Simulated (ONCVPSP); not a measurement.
# Terbium: generating and testing an ONCV potential

Aim: build the potential from the settings below, then test how well it stands in for the atom: other configurations, scattering, ghost states and the plane-wave cutoff that it needs.

Program: ONCVPSP 4.0.1. Reference atom: PBE, fully relativistic, spherical and spin-unpolarised. All values are calculated.

5 further runs of the same task are left out: 5 that didn't finish.

**1. Settings**

The settings as typed:

```
element                 : terbium (Tb, Z = 65)
type                    : optimised norm-conserving Vanderbilt (ONCV)
frozen core             : [Kr] 4d10 4f8
valence charge          : 11
reference configuration : 5s2 5p6 5d1 6s2
partial waves           : 5s+6s: rc 1.85 bohr, ncon 3, nbas 7, qcut 7.4 1/bohr, 2 projectors; 5p: rc 1.90 bohr, ncon 3, nbas 6, qcut 6.5 1/bohr, 2 projectors, debl 1.2 Ha; 5d: rc 2.50 bohr, ncon 4, nbas 7, qcut 4.7 1/bohr, 2 projectors, debl 2.2 Ha
local potential         : polynomial inside 1.55 bohr (lpopt 3, dvloc0 3 Ha)
core correction         : Teter function, fcfact 1.75, rcfact 1.7
```

The nodes and maxima of the atom's own shells, from an earlier all-electron run, set the scale for the radii.

All-electron outer shells of the reference configuration (PBE, scalar-relativistic, ld1.x):

| shell | level (eV) | outermost node (bohr) | outermost maximum (bohr) |
| --- | --- | --- | --- |
| 5s | -51.27 | 0.64 | 1.18 |
| 5p | -27.89 | 0.69 | 1.33 |
| 4f | -8.97 | – | 0.55 |
| 6s | -4.19 | 1.57 | 3.32 |
| 5d | -2.42 | 0.77 | 1.94 |
| 6p | -1.33 | 1.89 | 4.54 |

**2. The generation run**

Input file Tb.dat:

```
# ATOM AND REFERENCE CONFIGURATION
# atsym  z   nc   nv     iexc    psfile
  Tb 65.00   10    4        4      upf
#
#   n    l    f
    1    0    2.00
    2    0    2.00
    2    1    6.00
    3    0    2.00
    3    1    6.00
    3    2   10.00
    4    0    2.00
    4    1    6.00
    4    2   10.00
    4    3    8.00
    5    0    2.00
    5    1    6.00
    5    2    1.00
    6    0    2.00
#
# PSEUDOPOTENTIAL AND OPTIMIZATION
# lmax
    2
#
#   l,   rc,      ep,       ncon, nbas, qcut
    0    1.85    0.00    3    7    7.40
    1    1.90    0.00    3    6    6.50
    2    2.50    0.00    4    7    4.70
#
# LOCAL POTENTIAL
# lloc, lpopt,  rc(5),   dvloc0
    4    3    1.55    3.00
#
# VANDERBILT-KLEINMAN-BYLANDER PROJECTORs
# l, nproj, debl
    0    2    1.10
    1    2    1.20
    2    2    2.20
#
# MODEL CORE CHARGE
# icmod, fcfact, rcfact
    3    1.75    1.70
#
# LOG DERIVATIVE ANALYSIS
# epsh1, epsh2, depsh
   -3.00    5.00    0.02
#
# OUTPUT GRID
# rlmax, drl
    6.00    0.01
#
# TEST CONFIGURATIONS
# ncnf
    4
# nvcnf
#   n    l    f
    4
    5    0    2.00
    5    1    6.00
    5    2    1.00
    6    0    1.00
#
    4
    5    0    2.00
    5    1    6.00
    5    2    1.00
    6    0    0.00
#
    4
    5    0    2.00
    5    1    6.00
    5    2    0.00
    6    0    0.00
#
    5
    5    0    2.00
    5    1    6.00
    5    2    1.00
    6    0    1.00
    6    1    1.00
#
```

Command:

```
oncvpspr.x < Tb.dat > Tb.out
```

The output, Tb.out (without the consistency checks and plot data):

```text
ONCVPSP  (Optimized Norm-Conservinng Vanderbilt PSeudopotential)
relativistic version 4.0.1

#   n    l    f        energy (Ha)
    1    0    2.00    -1.9040654D+03
    2    0    2.00    -3.1567841D+02
    2    1    6.00    -2.7253461D+02    -2.9997064D+02
    3    0    2.00    -7.0240797D+01
    3    1    6.00    -5.7754271D+01    -6.3417427D+01
    3    2   10.00    -4.4775747D+01    -4.6010877D+01
    4    0    2.00    -1.4124948D+01
    4    1    6.00    -1.0185268D+01    -1.1450650D+01
    4    2   10.00    -5.5527401D+00    -5.7821609D+00
    4    3    8.00    -3.1528265D-01    -3.4632733D-01
    5    0    2.00    -1.8809707D+00
    5    1    6.00    -9.7437991D-01    -1.1455787D+00
    5    2    1.00    -8.5092030D-02    -9.5238563D-02
    6    0    2.00    -1.5415139D-01

Reference configufation results
  iterations    33
  all-electron total energy (Ha)   -1.17187225D+04

Begin loop to  construct optimized pseudo wave functions
and semi-local pseudopoentials for all angular momenta

Calculating optimized projector #   1

 for l=   0

    Fraction of norm inside rc  0.891693
    Optimizing pswf for qcut=   7.39 a_B^-1,  ecut=  27.34 Ha
    Residual kinetic energy error=  2.94D-07 Ha

    Energy error per electron        Cutoff
         Ha          eV             Ha
         0.01000     0.27211       13.71
         0.00100     0.02721       17.75
         0.00010     0.00272       20.97
         0.00001     0.00027       23.45

Calculating optimized projector #   2

 for l=   0

    Fraction of norm inside rc  0.042102
    Optimizing pswf for qcut=   7.39 a_B^-1,  ecut=  27.34 Ha
    Residual kinetic energy error=  5.49D-08 Ha

    Energy error per electron        Cutoff
         Ha          eV             Ha
         0.01000     0.27211       10.21
         0.00100     0.02721       15.25
         0.00010     0.00272       19.09
         0.00001     0.00027       22.24

   Wellstate for l =  1  n =  6 kap= -2
     eigenvalue =   0.2256
     asymptotic potential =   0.7256
     half-point radius =  4.3897

Calculating optimized projector #   1

 for l=   1

    Fraction of norm inside rc  0.761815
    Optimizing pswf for qcut=   6.49 a_B^-1,  ecut=  21.08 Ha
    Residual kinetic energy error=  5.40D-06 Ha

    Energy error per electron        Cutoff
         Ha          eV             Ha
         0.01000     0.27211        6.04
         0.00100     0.02721       14.15
         0.00010     0.00272       17.45
         0.00001     0.00027       20.28

Calculating optimized projector #   2

 for l=   1

    Fraction of norm inside rc  0.094725
    Optimizing pswf for qcut=   6.49 a_B^-1,  ecut=  21.08 Ha
    Residual kinetic energy error=  4.25D-06 Ha

    Energy error per electron        Cutoff
         Ha          eV             Ha
         0.01000     0.27211        5.01
         0.00100     0.02721       13.16
         0.00010     0.00272       17.14
         0.00001     0.00027       20.01

   Wellstate for l =  1  n =  6 kap=  1
     eigenvalue =   0.0544

Calculating optimized projector #   1

 for l=   1

    Fraction of norm inside rc  0.818553
    Optimizing pswf for qcut=   6.49 a_B^-1,  ecut=  21.08 Ha
    Residual kinetic energy error=  5.08D-06 Ha

    Energy error per electron        Cutoff
         Ha          eV             Ha
         0.01000     0.27211        5.95
         0.00100     0.02721       13.31
         0.00010     0.00272       17.08
         0.00001     0.00027       20.13

Calculating optimized projector #   2

 for l=   1

    Fraction of norm inside rc  0.086684
    Optimizing pswf for qcut=   6.49 a_B^-1,  ecut=  21.08 Ha
    Residual kinetic energy error=  4.69D-06 Ha

    Energy error per electron        Cutoff
         Ha          eV             Ha
         0.01000     0.27211        5.35
         0.00100     0.02721       12.05
         0.00010     0.00272       16.90
         0.00001     0.00027       20.05

   Wellstate for l =  2  n =  7 kap= -3
     eigenvalue =   2.1149
     asymptotic potential =   2.6149
     half-point radius =  4.1413

Calculating optimized projector #   1

 for l=   2

    Fraction of norm inside rc  0.474414
    Optimizing pswf for qcut=   4.70 a_B^-1,  ecut=  11.03 Ha
    Residual kinetic energy error=  2.58D-05 Ha

    Energy error per electron        Cutoff
         Ha          eV             Ha
         0.01000     0.27211        5.95
         0.00100     0.02721        8.17
         0.00010     0.00272        9.98
         0.00001     0.00027       15.31

Calculating optimized projector #   2

 for l=   2

    Fraction of norm inside rc  0.213364
    Optimizing pswf for qcut=   4.70 a_B^-1,  ecut=  11.03 Ha
    Residual kinetic energy error=  6.71D-04 Ha

    Energy error per electron        Cutoff
         Ha          eV             Ha
         0.01000     0.27211        8.09
         0.00100     0.02721       10.69
         0.00010     0.00272       15.72
         0.00001     0.00027       28.46

   Wellstate for l =  2  n =  7 kap=  2
     eigenvalue =   2.1048

Calculating optimized projector #   1

 for l=   2

    Fraction of norm inside rc  0.506263
    Optimizing pswf for qcut=   4.70 a_B^-1,  ecut=  11.03 Ha
    Residual kinetic energy error=  3.71D-05 Ha

    Energy error per electron        Cutoff
         Ha          eV             Ha
         0.01000     0.27211        6.22
[... 142 lines left out ...]

Ghost test for J = L - 1/2

 Testing for bound ghosts
   n   l    E NL Schr. Eq   E Basis Diag.   E Cutoff

   1   0       -1.880974       -1.880967     54.95
   2   0       -0.154149       -0.085417     54.95

   2   1       -1.145568       -1.145541     42.88

   3   2       -0.095236       -0.091896     41.02

 Testing for highly-localized positive-energy ghosts
       l    <radius>/rc     E Basis Diag.   E Cutoff

Test configuration 0

   n   l kap    f        eae           eps        diff
   1   0  -1  2.0000-1904.06536373
   2   0  -1  2.0000 -315.67840693
   2   1  -2  4.0000 -272.53460767
   2   1   1  2.0000 -299.97063681
   3   0  -1  2.0000  -70.24079693
   3   1  -2  4.0000  -57.75427116
   3   1   1  2.0000  -63.41742719
   3   2  -3  6.0000  -44.77574676
   3   2   2  4.0000  -46.01087654
   4   0  -1  2.0000  -14.12494845
   4   1  -2  4.0000  -10.18526777
   4   1   1  2.0000  -11.45064967
   4   2  -3  6.0000   -5.55274009
   4   2   2  4.0000   -5.78216092
   4   3  -4  4.5714   -0.31528265
   4   3   3  3.4286   -0.34632733
   5   0  -1  2.0000   -1.88097069   -1.88097368   -2.99E-06
   5   1  -2  4.0000   -0.97437991   -0.97437530    4.61E-06
   5   1   1  2.0000   -1.14557866   -1.14556839    1.03E-05
   5   2  -3  0.6000   -0.08509203   -0.08509239   -3.59E-07
   5   2   2  0.4000   -0.09523856   -0.09523649    2.07E-06
   6   0  -1  2.0000   -0.15415139   -0.15414892    2.47E-06

    Total energies and differences
      AE_ref= -1.17187225E+04  AE_tst= -1.17187225E+04  dif=  0.00E+00
      PS_ref= -3.79701337E+01  PS_tst= -3.79701337E+01  dif=  4.26E-14
      PSP excitation error= -4.26E-14

Test configuration 1

   n   l kap    f        eae           eps        diff
   1   0  -1  2.0000-1904.30198840
   2   0  -1  2.0000 -315.91371943
   2   1  -2  4.0000 -272.76997334
   2   1   1  2.0000 -300.20608030
   3   0  -1  2.0000  -70.47572517
   3   1  -2  4.0000  -57.98920233
   3   1   1  2.0000  -63.65237950
   3   2  -3  6.0000  -45.01066966
   3   2   2  4.0000  -46.24580558
   4   0  -1  2.0000  -14.35996331
   4   1  -2  4.0000  -10.42030367
   4   1   1  2.0000  -11.68566752
   4   2  -3  6.0000   -5.78774184
   4   2   2  4.0000   -6.01716216
   4   3  -4  4.5714   -0.55011861
   4   3   3  3.4286   -0.58118410
   5   0  -1  2.0000   -2.11605111   -2.11730179   -1.25E-03
   5   1  -2  4.0000   -1.20913408   -1.20999420   -8.60E-04
   5   1   1  2.0000   -1.38054682   -1.38156870   -1.02E-03
   5   2  -3  0.6000   -0.30162842   -0.30188849   -2.60E-04
   5   2   2  0.4000   -0.31357990   -0.31386700   -2.87E-04
   6   0  -1  1.0000   -0.34554450   -0.34549682    4.77E-05

    Total energies and differences
      AE_ref= -1.17187225E+04  AE_tst= -1.17184747E+04  dif=  2.48E-01
      PS_ref= -3.79701337E+01  PS_tst= -3.77223269E+01  dif=  2.48E-01
      PSP excitation error=  2.24E-05

Test configuration 2

   n   l kap    f        eae           eps        diff
   1   0  -1  2.0000-1904.58113623
   2   0  -1  2.0000 -316.19089588
   2   1  -2  4.0000 -273.04724189
   2   1   1  2.0000 -300.48347558
   3   0  -1  2.0000  -70.75190141
   3   1  -2  4.0000  -58.26538325
   3   1   1  2.0000  -63.92861086
   3   2  -3  6.0000  -45.28689965
   3   2   2  4.0000  -46.52205361
   4   0  -1  2.0000  -14.63633619
   4   1  -2  4.0000  -10.69676187
   4   1   1  2.0000  -11.96206305
   4   2  -3  6.0000   -6.06421198
   4   2   2  4.0000   -6.29361923
   4   3  -4  4.5714   -0.82613373
   4   3   3  3.4286   -0.85724918
   5   0  -1  2.0000   -2.39227127   -2.39660013   -4.33E-03
   5   1  -2  4.0000   -1.48321570   -1.48636565   -3.15E-03
   5   1   1  2.0000   -1.65559848   -1.65923865   -3.64E-03
   5   2  -3  0.6000   -0.55206440   -0.55338723   -1.32E-03
   5   2   2  0.4000   -0.56584463   -0.56725210   -1.41E-03
   6   0  -1  0.0000   -0.55964082   -0.55964082    0.00E+00

    Total energies and differences
      AE_ref= -1.17187225E+04  AE_tst= -1.17180240E+04  dif=  6.99E-01
      PS_ref= -3.79701337E+01  PS_tst= -3.72716983E+01  dif=  6.98E-01
      PSP excitation error=  8.31E-05

Test configuration 3

psatom_r: WARNING lschvkbb convergence error n,l,kap,iter=   3   2  -3

ea(ii),et,emin,emax -9.306560E-02 -1.023722E-01 -1.023722E-01 -1.023722E-01

psatom_r: WARNING lschvkbb convergence error n,l,kap,iter=   2   1  -2

ea(ii),et,emin,emax -9.962421E-01 -8.966179E-01 -8.966179E-01 -8.966179E-01

psatom_r: WARNING lschvkbb convergence error n,l,kap,iter=   3   2  -3

ea(ii),et,emin,emax -9.306560E-02 -8.375904E-02 -8.375904E-02 -8.375904E-02

psatom_r: WARNING lschvkbb convergence error n,l,kap,iter=   1   0  -1

ea(ii),et,emin,emax -1.716707E+00 -1.545036E+00 -1.545036E+00 -1.545036E+00

psatom_r: WARNING lschvkbb convergence error n,l,kap,iter=   2   1  -2

ea(ii),et,emin,emax -9.962421E-01 -8.966179E-01 -8.966179E-01 -8.966179E-01

psatom_r: WARNING lschvkbb convergence error n,l,kap,iter=   3   2  -3

ea(ii),et,emin,emax -9.306560E-02 -8.375904E-02 -8.375904E-02 -8.375904E-02

psatom_r: WARNING lschvkbb convergence error n,l,kap,iter=   2   0  -1

ea(ii),et,emin,emax -1.541745E-01 -1.387570E-01 -1.387570E-01 -1.387570E-01
run_config_r: WARNING for fully non-local PS atom,
 WARNING no output for configuration 4

Test configuration 4

   n   l kap    f        eae           eps        diff
   1   0  -1  2.0000-1904.11401876
   2   0  -1  2.0000 -315.72645281
   2   1  -2  4.0000 -272.58264880
   2   1   1  2.0000 -300.01870482
   3   0  -1  2.0000  -70.28870010
   3   1  -2  4.0000  -57.80217234
   3   1   1  2.0000  -63.46533723
   3   2  -3  6.0000  -44.82365102
   3   2   2  4.0000  -46.05878299
   4   0  -1  2.0000  -14.17299656
   4   1  -2  4.0000  -10.23333542
   4   1   1  2.0000  -11.49869932
   4   2  -3  6.0000   -5.60080187
   4   2   2  4.0000   -5.83021888
   4   3  -4  4.5714   -0.36329424
   4   3   3  3.4286   -0.39435332
   5   0  -1  2.0000   -1.92946439   -1.93034393   -8.80E-04
   5   1  -2  4.0000   -1.02229188   -1.02288997   -5.98E-04
   5   1   1  2.0000   -1.19378851   -1.19449318   -7.05E-04
   5   2  -3  0.6000   -0.12237757   -0.12258372   -2.06E-04
   5   2   2  0.4000   -0.13336339   -0.13358587   -2.22E-04
   6   0  -1  1.0000   -0.18146804   -0.18153369   -6.57E-05
   6   1  -2  0.6667   -0.06762878   -0.06764776   -1.90E-05
   6   1   1  0.3333   -0.07786909   -0.07789320   -2.41E-05

    Total energies and differences
      AE_ref= -1.17187225E+04  AE_tst= -1.17186149E+04  dif=  1.08E-01
      PS_ref= -3.79701337E+01  PS_tst= -3.78625132E+01  dif=  1.08E-01
      PSP excitation error= -1.54E-05
```

It took 5.8 s on 1 thread, shared host.

Densities times 4π (e/bohr³); a dash where the program caps the true core:

```tsv
r (bohr)	pseudo valence	true core	model core
0.125	0.1336	–	9.088
0.375	1.255	–	8.142
0.625	3.465	–	6.52
0.875	5.231	23.28	4.643
1.125	5.15	5.047	2.916
1.375	3.717	1.411	1.594
1.625	2.175	0.4911	0.7425
1.875	1.144	0.1959	0.285
2.125	0.6033	0.08478	0.08475
2.375	0.3414	0.03877	0.01709
2.625	0.2139	0.01851	0.00154
2.875	0.1477	0.009156	6.501e-06
3.125	0.1092	0.004674	0.0001916
```

**3. Transferability, from the output's test configurations**

1 test gave no usable energy difference (5s2 5p6 5d0 6s0).

The tests as a table, with energies relative to 5s2 5p6 5d1 6s2.

| valence configuration | charge | ΔE all-electron (eV) | error AE − PS (meV) |
| --- | --- | --- | --- |
| 5s2 5p6 5d1 6s1 | +1 | 6.744 | +0.6 |
| 5s2 5p6 5d1 6s0 | +2 | 19.008 | +2.3 |
| 5s2 5p6 5d1 6s1 6p1 | 0 | 2.928 | -0.4 |

**4. Logarithmic derivatives**

Taken from the files of the generation run. The phase is arctan(r·R′/R) of the radial function R, unwrapped, with energies in Ha. A pole is an energy at which the radial function vanishes at the test radius. The pseudo phase is shifted by a multiple of π to meet the all-electron one at the reference energy. Levels narrower than the energy grid can be missing from the poles. The last column is the largest difference on the grid between −0.5 and +0.5 Ha.

| channel | radius (bohr) | reference (Ha) | poles AE | poles PS | window around the reference with phases within 0.05 rad (Ha) | largest difference near zero (rad) |
| --- | --- | --- | --- | --- | --- | --- |
| s | 1.88 | -0.15 | -1.27 | -1.27 | the whole range | 0.000 |
| p3/2 | 1.93 | -0.97 | -0.02 | -0.02 | the whole range | 0.000 |
| p1/2 | 1.93 | -1.15 | -0.37 | -0.37 | the whole range | 0.000 |
| d5/2 | 2.54 | -0.09 | 0.56, 4.43 | 0.56, 4.42 | the whole range | 0.000 |
| d3/2 | 2.54 | -0.10 | 0.52, 4.36 | 0.52, 4.36 | the whole range | 0.000 |

Phases (rad) along the scan:

```tsv
E (Ha)	d5/2 AE	d5/2 PS	s AE	s PS
-2.98	1.371	1.371	0.891	0.891
-2.54	1.349	1.349	0.154	0.154
-2.10	1.318	1.318	-1.055	-1.055
-1.66	1.270	1.270	-1.434	-1.434
-1.22	1.183	1.183	-1.583	-1.583
-0.78	0.968	0.968	-1.674	-1.674
-0.34	-0.051	-0.051	-1.751	-1.751
0.10	-1.286	-1.286	-1.833	-1.833
0.54	-1.564	-1.564	-1.943	-1.943
0.98	-1.718	-1.718	-2.125	-2.125
1.42	-1.924	-1.924	-2.497	-2.499
1.86	-2.612	-2.613	-3.248	-3.254
2.30	-4.073	-4.073	-3.932	-3.938
2.74	-4.442	-4.442	-4.250	-4.254
3.18	-4.567	-4.567	-4.405	-4.408
3.62	-4.634	-4.635	-4.495	-4.498
4.06	-4.680	-4.681	-4.554	-4.557
4.50	-4.718	-4.719	-4.596	-4.600
4.94	-4.754	-4.756	-4.629	-4.633
```

**5. Convergence and ghost test**

Read off the output, the cutoffs (Ha) at which the residual kinetic energy of the hardest occupied pseudo-wave falls to 1 and 0.1 mHa per electron: 18 Ha and 21 Ha.

The program's own ghost test: no bound ghost flagged; no localised positive-energy state flagged.

Cutoff (Ha) at which the first wave of each channel reaches a given error (Ha per electron):

```tsv
error	s	p	d
1.0e-02	13.7	6.0	6.0
3.2e-03	15.8	11.8	7.1
1.0e-03	17.7	14.1	8.2
3.2e-04	19.3	16.0	9.1
1.0e-04	21.0	17.4	10.0
3.2e-05	22.3	18.8	11.4
1.0e-05	23.4	20.3	15.3
```

**6. Summary of results**

| quantity | value |
| --- | --- |
| cutoffs for 1 and 0.1 mHa per electron, occupied waves | 18 Ha and 21 Ha |
| bound ghosts | none found |
| GHOST(+) flags | none at low energy |
| largest test error (AE − PS) | +2.3 meV, for 5s2 5p6 5d1 6s0 (1 test unsolved) |
| largest phase difference near zero energy, channels read | 0.000 rad |
| rms error of d²Exc/dn², without and with the model core | 7.38 and 3.10 mHa |

The worst unpolarised test, 5s2 5p6 5d1 6s0, is off by 2.3 meV on 19.0 eV; by total energies transferability rates as very good where solved. Of the tests 1 gave no usable energy difference, which is a warning in itself. It counts as of middling hardness, with 18 Ha needed at the looser tolerance. At the looser tolerance the 5s wave is the slowest; 6s needs 15 Ha. No bound ghost shows below the valence levels. Near zero energy the phases of the channels with partial waves agree within 0.001 rad. These are tests on the free atom; a crystal test is still owed.
